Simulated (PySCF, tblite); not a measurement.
# C5H6BBr: geometry, infrared bands and NMR shifts

What infrared bands and NMR shifts should C5H6BBr (`C#CB/C=C/CBr`) show?

Computed with tblite 0.8.0 and PySCF 2.14.0, with density-fitted response routines of our own, on a single molecule in the gas phase. Atoms are numbered from 0 throughout.

## 1. The starting structure

13 atoms, charge 0, multiplicity 1; geometry from: force field or distance geometry start.

Bonds of the start (Å): C0–C1 1.23, C1–B2 1.54, B2–C3 1.58, C3–C4 1.33, C4–C5 1.50, C5–Br6 1.93, C0–H7 1.06, B2–H8 1.20, C3–H9 1.10, C4–H10 1.10, C5–H11 1.12, C5–H12 1.10.

## 2. Relaxing the molecule with GFN2-xTB

Job settings and geometry (Å):

```
{"job": {"kind": "relax", "xc": "GFN2-xTB", "basis": "xTB"}, "charge": 0, "multiplicity": 1}
C      3.640700    -0.131100     0.387200
C      2.567800     0.366300     0.049700
B      1.216500     0.976700    -0.349400
C     -0.021100    -0.003500    -0.448300
C     -1.244700     0.353000    -0.054300
C     -2.318200    -0.678900    -0.198300
Br    -3.652500     0.031600    -1.402000
H      4.556600    -0.566800     0.684200
H      1.178500     1.820000    -1.206700
H      0.182600    -1.018000    -0.823600
H     -1.458200     1.359700     0.326000
H     -2.746900    -0.916000     0.807200
H     -1.905600    -1.592600    -0.650800
```

Run with:

```bash
$ OMP_NUM_THREADS=1 python probes_run.py task.json out
```

One launch serves the whole session: the jobs run in the order shown.

Standard output:

```text
step      E/eV     max force
  0    -515.59630    2.254
  1    -515.68272    4.302
  2    -515.87940    0.962
  3    -515.94498    0.531
  4    -515.96694    0.478
  5    -515.98133    0.432
  6    -515.99886    0.363
  7    -516.01299    0.305
  8    -516.02011    0.231
  9    -516.02772    0.247
 10    -516.03434    0.247
 11    -516.03978    0.189
 12    -516.04327    0.147
 13    -516.04660    0.184
 14    -516.05082    0.197
 15    -516.05564    0.240
 16    -516.05989    0.252
 17    -516.06277    0.163
 18    -516.06501    0.161
 19    -516.06772    0.176
 20    -516.07136    0.237
 21    -516.07558    0.267
 22    -516.07951    0.186
 23    -516.08279    0.186
 24    -516.08586    0.164
 25    -516.08917    0.184
 26    -516.09222    0.174
 27    -516.09427    0.124
 28    -516.09559    0.088
 29    -516.09666    0.087
 30    -516.09741    0.107
 31    -516.09804    0.071
 32    -516.09850    0.046
 33    -516.09902    0.052
 34    -516.09934    0.050
 35    -516.09975    0.051
 36    -516.10003    0.048
 37    -516.10036    0.051
 38    -516.10074    0.063
 39    -516.10119    0.060
 40    -516.10167    0.070
 41    -516.10222    0.061
 42    -516.10285    0.066
 43    -516.10349    0.073
 44    -516.10400    0.052
 45    -516.10442    0.063
 46    -516.10495    0.066
 47    -516.10576    0.089
 48    -516.10681    0.110
 49    -516.10785    0.092
 50    -516.10872    0.073
 51    -516.10957    0.067
 52    -516.11053    0.096
 53    -516.11155    0.100
 54    -516.11250    0.073
 55    -516.11335    0.069
 56    -516.11431    0.087
 57    -516.11525    0.115
 58    -516.11623    0.115
 59    -516.11706    0.073
 60    -516.11793    0.071
 61    -516.11835    0.077
 62    -516.11911    0.070
 63    -516.11955    0.080
 64    -516.11999    0.048
 65    -516.12038    0.053
 66    -516.12071    0.038
 67    -516.12096    0.047
 68    -516.12116    0.037
 69    -516.12145    0.052
 70    -516.12202    0.067
 71    -516.12240    0.061
 72    -516.12274    0.048
 73    -516.12299    0.040
 74    -516.12327    0.041
 75    -516.12358    0.064
 76    -516.12395    0.068
 77    -516.12431    0.052
 78    -516.12455    0.036
 79    -516.12469    0.033
 80    -516.12480    0.028
 81    -516.12495    0.031
 82    -516.12517    0.049
 83    -516.12552    0.062
 84    -516.12595    0.066
 85    -516.12629    0.123
 86    -516.12663    0.062
 87    -516.12694    0.047
 88    -516.12732    0.057
 89    -516.12764    0.096
 90    -516.12840    0.096
 91    -516.12934    0.218
 92    -516.13004    0.128
 93    -516.13092    0.084
 94    -516.13163    0.127
 95    -516.13207    0.054
 96    -516.13257    0.135
 97    -516.13334    0.179
 98    -516.13412    0.178
 99    -516.13459    0.072
100    -516.13397    0.107
101    -516.13490    0.044
102    -516.13496    0.030
103    -516.13505    0.035
104    -516.13511    0.049
105    -516.13520    0.034
106    -516.13527    0.015
107    -516.13532    0.016
108    -516.13536    0.019
109    -516.13540    0.018
110    -516.13546    0.015
111    -516.13551    0.016
112    -516.13555    0.013
113    -516.13558    0.016
114    -516.13562    0.015
115    -516.13567    0.022
116    -516.13578    0.034
117    -516.13600    0.044
118    -516.13636    0.039
119    -516.13666    0.033
120    -516.13680    0.018
121    -516.13683    0.005
```

The steps of the relaxation: (not every step is listed)

```csv
step,energy from step 0 (eV),largest force (eV/Å)
0,0.0000,2.2545
1,-0.0864,4.3021
2,-0.2831,0.9617
3,-0.3487,0.5310
4,-0.3706,0.4778
5,-0.3850,0.4318
6,-0.4026,0.3633
7,-0.4167,0.3053
8,-0.4238,0.2311
18,-0.4687,0.1607
28,-0.4993,0.0881
38,-0.5044,0.0634
48,-0.5105,0.1102
58,-0.5199,0.1152
68,-0.5249,0.0366
78,-0.5282,0.0356
88,-0.5310,0.0573
98,-0.5378,0.1778
108,-0.5391,0.0191
116,-0.5395,0.0335
117,-0.5397,0.0436
118,-0.5401,0.0392
119,-0.5404,0.0327
120,-0.5405,0.0179
121,-0.5405,0.0054
```

Close pairs (by a distance rule), those that changed most:

```csv
bond,before (Å),after (Å),change (Å)
C5–Br6,1.932,1.976,+0.044
C1–B2,1.536,1.502,-0.034
B2–C3,1.582,1.549,-0.033
B2–H8,1.203,1.171,-0.032
C5–H11,1.118,1.090,-0.028
C0–C1,1.230,1.207,-0.023
C3–H9,1.101,1.086,-0.015
C4–H10,1.097,1.083,-0.014
```

The final coordinates are the input of the step that follows.

## 3. Infrared spectrum with GFN2-xTB

Job settings and geometry (Å):

```
{"job": {"kind": "ir", "xc": "GFN2-xTB", "basis": "xTB"}, "charge": 0, "multiplicity": 1}
C      3.755365    -0.124747    -0.053790
C      2.637067     0.328171    -0.064620
B      1.241208     0.882527    -0.080216
C      0.041935    -0.095650    -0.145496
C     -1.232392     0.305313    -0.183630
C     -2.395185    -0.611314    -0.253315
Br    -3.370092    -0.339810    -1.950868
H      4.733221    -0.513591    -0.045505
H      1.067570     2.040483    -0.044755
H      0.224691    -1.166071    -0.163266
H     -1.475364     1.360526    -0.184261
H     -3.127707    -0.404548     0.527600
H     -2.104705    -1.660802    -0.236853
```

Standard output:

```text
mode    cm-1     km/mol
  1      24.5      1.37
  2      80.7      1.38
  3      95.0      1.67
  4     135.8      2.14
  5     233.1      0.56
  6     264.4      0.25
  7     284.0      2.71
  8     405.0      2.62
  9     439.9      3.10
 10     564.2     25.63
 11     656.3     18.73
 12     660.4     19.87
 13     718.2     60.52
 14     782.3     34.92
 15     867.4      5.40
 16     918.6      6.18
 17     995.6     10.46
 18    1022.5     12.78
 19    1062.9     20.92
 20    1111.4     14.16
 21    1160.0    142.26
 22    1199.9     15.33
 23    1276.1     66.80
 24    1302.9     14.63
 25    1422.4      0.64
 26    1641.1    139.80
 27    2191.1     85.54
 28    2631.3    107.23
 29    2976.4      3.86
 30    3000.6      3.77
 31    3021.4     32.96
 32    3060.9     27.31
 33    3357.9      1.50
```

The strongest bands and the atoms that carry them (share of the mass-weighted mode):

```csv
cm⁻¹,km/mol,atoms
718,60.5,"H7 48 %, H8 15 %, B2 12 %"
782,34.9,"H10 19 %, C3 18 %, C4 18 %, H9 14 %"
1160,142.3,"B2 42 %, C4 11 %"
1276,66.8,"H10 44 %, H12 14 %, H9 12 %"
1641,139.8,"C4 50 %, C3 45 %"
2191,85.5,"C1 57 %, C0 33 %"
2631,107.2,H8 92 %
3021,33.0,H9 90 %
```

## 4. NMR shieldings: PBE0/pcSseg-1

Same as in step 3 but for these lines:

```diff
@@ -1,2 +1,2 @@
-{"job": {"kind": "ir", "xc": "GFN2-xTB", "basis": "xTB"}, "charge": 0, "multiplicity": 1}
+{"job": {"kind": "nmr", "xc": "PBE0", "basis": "pcSseg-1"}, "charge": 0, "multiplicity": 1}
 C      3.755365    -0.124747    -0.053790
```

Method: GIAO PBE0/pcSseg-1 NMR shielding, non-relativistic, gas phase.

Standard output:

```text
coarse grid: 53248 points
cycle   1  E = -2792.1335190761  dE = -4.802e-01  |g| = 7.748e-01  |ddm| = 3.348e+00
cycle   2  E = -2792.1030421311  dE =  3.048e-02  |g| = 6.172e-01  |ddm| = 9.505e-01
cycle   3  E = -2792.1489446664  dE = -4.590e-02  |g| = 3.750e-01  |ddm| = 7.513e-01
cycle   4  E = -2792.1846817370  dE = -3.574e-02  |g| = 8.139e-02  |ddm| = 2.945e-01
cycle   5  E = -2792.1860467230  dE = -1.365e-03  |g| = 2.725e-02  |ddm| = 7.675e-02
cycle   6  E = -2792.1862284919  dE = -1.818e-04  |g| = 7.328e-03  |ddm| = 2.318e-02
cycle   7  E = -2792.1862421484  dE = -1.366e-05  |g| = 1.346e-03  |ddm| = 7.322e-03
cycle   8  E = -2792.1862426227  dE = -4.744e-07  |g| = 5.129e-04  |ddm| = 1.889e-03
final grid: 112560 points
cycle   9  E = -2792.1862452553  dE =  4.798e-08  |g| = 7.060e-04  |ddm| = 1.682e-03
cycle  10  E = -2792.1862450579  dE =  1.974e-07  |g| = 1.096e-03  |ddm| = 1.643e-03
cycle  11  E = -2792.1862453864  dE = -3.285e-07  |g| = 2.136e-04  |ddm| = 1.006e-03
cycle  12  E = -2792.1862453980  dE = -1.161e-08  |g| = 2.337e-05  |ddm| = 1.492e-04
cycle  13  E = -2792.1862453981  dE = -1.291e-10  |g| = 4.639e-06  |ddm| = 2.279e-05
converged SCF energy = -2792.1862453981

GIAO shielding tensors (ppm)
atom      isotropic    diamagn.    paramagn.     s11        s22        s33       span
  0 C       54.046     260.946    -206.900      2.251     24.124    135.764    133.513
  1 C       85.001     254.373    -169.372    -20.061    -15.588    290.650    310.711
  2 B       44.879     193.360    -148.481     -7.518     17.140    125.016    132.534
  3 C       38.776     256.694    -217.918    -72.418     30.503    158.243    230.661
  4 C       15.826     254.239    -238.413   -103.115      9.534    141.060    244.175
  5 C      138.202     245.143    -106.941    112.310    146.821    155.475     43.165
  6 Br    2184.868    3120.689    -935.820   1672.936   1861.090   3020.579   1347.643
  7 H       27.165      32.825      -5.660     24.793     25.394     31.309      6.516
  8 H       25.561      28.827      -3.267     22.332     25.917     28.434      6.102
  9 H       24.771      33.183      -8.412     19.163     24.260     30.889     11.725
 10 H       24.610      31.634      -7.024     20.894     23.692     29.245      8.351
 11 H       27.287      27.080       0.208     21.418     26.112     34.332     12.914
 12 H       27.679      28.382      -0.703     21.917     26.152     34.969     13.053
```

It took 53 s on 1 thread of Arm Neoverse N1, shared host; peak memory 0.83 GiB.

Shifts follow as δ = σ(reference) − σ, with reference shieldings (ppm) from runs at the same level and on the same kind of geometry: 1H TMS 31.72, 13C TMS 186.9, 11B BF3·OEt2 100.1, 79Br HBr 2622. The references are single molecules in the gas phase. Atoms listed in one row are averaged.

```csv
atoms,environment,σ (ppm),δ (ppm),δ scaled to CDCl3
C4,alkene CH,15.8,171.1,165.1
C3,alkene CH,38.8,148.1,142.7
C0,terminal alkyne carbon,54.0,132.9,127.8
C1,alkyne carbon,85.0,101.9,97.6
C5,allylic sp3 CH2 bonded to Br,138.2,48.7,30.8
H10,hydrogen on an alkene CH,24.61,7.11,6.81
H9,hydrogen on an alkene CH,24.77,6.95,6.65
H8,hydrogen on a boron bonded to 2 C,25.56,6.16,–
H7,hydrogen on a terminal alkyne carbon,27.17,4.55,4.40
"H11, H12",hydrogen on an allylic sp3 CH2 bonded to Br,27.48,4.23,4.10
B2,"boron bonded to 2 C, H",44.9,55.2,–
Br6,bromine bonded to C,2185,437,–
```

The scaled column applies a straight-line fit of computed shieldings to shifts measured in CDCl3, with any fitted terms for Cl, Br or S neighbours (root-mean-square error 0.16 ppm for H, 1.9 ppm for C).

Charges from the same density, by scheme (e):

```csv
atoms,Mulliken,IAO,Hirshfeld,ESP fit
C0,-0.23,-0.17,-0.07,-0.34
C1,-0.05,-0.12,-0.11,-0.13
B2,0.40,0.10,0.15,0.35
C3,-0.30,-0.26,-0.11,-0.35
C4,-0.12,-0.06,-0.01,0.14
C5,-0.15,-0.29,-0.04,-0.59
Br6,-0.17,-0.07,-0.06,-0.07
```

Mayer bond orders: C0–C1 2.47, C1–B2 1.07, B2–C3 1.01, C3–C4 1.78, C4–C5 1.03, C5–Br6 0.98.

The fields below are evaluated on a grid from the run's orbitals.

Frontier orbitals at PBE0/pcSseg-1, with the share of their density that lies nearest to each atom:

```csv
orbital,energy (eV),lies on
HOMO,-7.93,"Br6 45 %; C0, C3 about 13 % each; C1, C4 about 10 % each"
LUMO,-2.64,B2 32 %; C4 18 %; C0 14 %
```

ELF in a plane through or near 11 of the atoms.

Values, 10 rows by 14 columns:
```
0.00 0.00 0.00 0.00 0.00 0.00 0.00 0.00 0.00 0.00 0.00 0.00 0.00 0.00
0.00 0.00 0.00 0.00 0.00 0.08 0.14 0.00 0.00 0.00 0.00 0.00 0.00 0.00
0.00 0.00 0.00 0.00 0.01 0.99 1.00 0.01 0.61 0.01 0.00 0.00 0.00 0.00
0.00 0.00 0.01 0.20 0.10 0.86 0.98 0.07 1.00 0.07 0.05 0.05 0.00 0.00
0.00 0.00 0.17 0.70 0.61 0.72 0.24 0.51 0.38 0.16 0.15 0.33 0.00 0.00
0.00 0.00 0.93 0.27 0.62 0.72 0.66 0.34 0.57 0.21 0.35 0.38 0.01 0.00
0.00 0.01 0.99 0.90 0.78 0.16 0.75 0.98 0.10 0.96 0.10 0.19 0.00 0.00
0.00 0.00 0.19 0.11 0.26 0.01 0.35 0.62 0.12 0.96 0.01 0.00 0.00 0.00
0.00 0.00 0.00 0.00 0.00 0.00 0.00 0.00 0.00 0.01 0.00 0.00 0.00 0.00
0.00 0.00 0.00 0.00 0.00 0.00 0.00 0.00 0.00 0.00 0.00 0.00 0.00 0.00
```
The map spans 14.5 Å across and 9.1 Å up, centred on the molecule. Atoms in the plane (x, y in Å): C0 (-3.7, -0.4), C1 (-2.7, 0.1), B2 (-1.3, 0.8), C3 (0.0, -0.1), C4 (1.2, 0.4), C5 (2.4, -0.4), H7 (-4.7, -0.9), H8 (-1.2, 1.9), H9 (-0.1, -1.2), H10 (1.3, 1.5), H12 (2.2, -1.5).

log10 of the density (e/Å³) in the same plane.

Ten even steps from '0' (-4.0) to '9' (1.6):
```
0000000000000000000000000000
0000000000011000000000000000
0000000001222210000000000000
0000000012344322211000000000
0000000123455433332100000000
0000012234566444543221100000
0000233445676546764333210000
0001234556676556764444321000
0002345667797667765554431001
0012456778777777876655432111
0013567877666777678765432001
0024677776556776577755431000
0024676665445765567654421000
0013555544335654466543320000
0001333333223443345432100000
0000122222112222233321000000
0000001110000111122100000000
0000000000000000000000000000
0000000000000000000000000000
0000000000000000000000000000
```
The map spans 14.5 Å across and 9.1 Å up, centred on the molecule. Atoms in the plane (x, y in Å): C0 (-3.7, -0.4), C1 (-2.7, 0.1), B2 (-1.3, 0.8), C3 (0.0, -0.1), C4 (1.2, 0.4), C5 (2.4, -0.4), H7 (-4.7, -0.9), H8 (-1.2, 1.9), H9 (-0.1, -1.2), H10 (1.3, 1.5), H12 (2.2, -1.5).

On the surface of density 0.002 e/bohr³ the electrostatic potential runs from -0.72 V near C1 to 1.52 V near H7.

## 5. Summary of results

```
                                                              quantity                                 value
                             strongest single infrared mode (GFN2-xTB)                 1160 cm⁻¹, 142 km/mol
                                          zero-point energy (GFN2-xTB)                         56.6 kcal/mol
                                13C shifts against TMS (PBE0/pcSseg-1)  171.1, 148.1, 132.9, 101.9, 48.7 ppm
1H shifts against TMS (PBE0/pcSseg-1, means over atoms taken as alike)      7.11, 6.95, 6.16, 4.55, 4.23 ppm
                           11B shifts against BF3·OEt2 (PBE0/pcSseg-1)                              55.2 ppm
                               79Br shifts against HBr (PBE0/pcSseg-1)                               437 ppm
                                 surface potential, least and greatest                    -0.72 V and 1.52 V
```

**Reading.** Over 121 steps the energy fell by 0.541 eV; of the close pairs, C5–Br6 changed most, 1.932 to 1.976 Å. All 33 modes are real, so the xTB geometry is a minimum. The strongest single mode, at 1160 cm⁻¹, is spread over many atoms; the largest shares are those of B2, C4. Unscaled tight-binding wavenumbers are off by several per cent, some by more. Its intensities can rank the bands wrongly. C5 stands next to heavy halogen, whose spin-orbit shielding this run leaves out, so the computed shift lies too far downfield, most of all for carbon beside Br or I. At PBE0/pcSseg-1: The widest tensor belongs to Br6: span 1348 ppm, with a paramagnetic part of -936 ppm. By nearest atom (PBE0/pcSseg-1), the HOMO sits on Br6 45 %; C0, C3 about 13 % each and the LUMO on B2 32 %; C4 18 %. Spin-orbit coupling is left out, which matters for shieldings and couplings at and beside the heavy atoms.
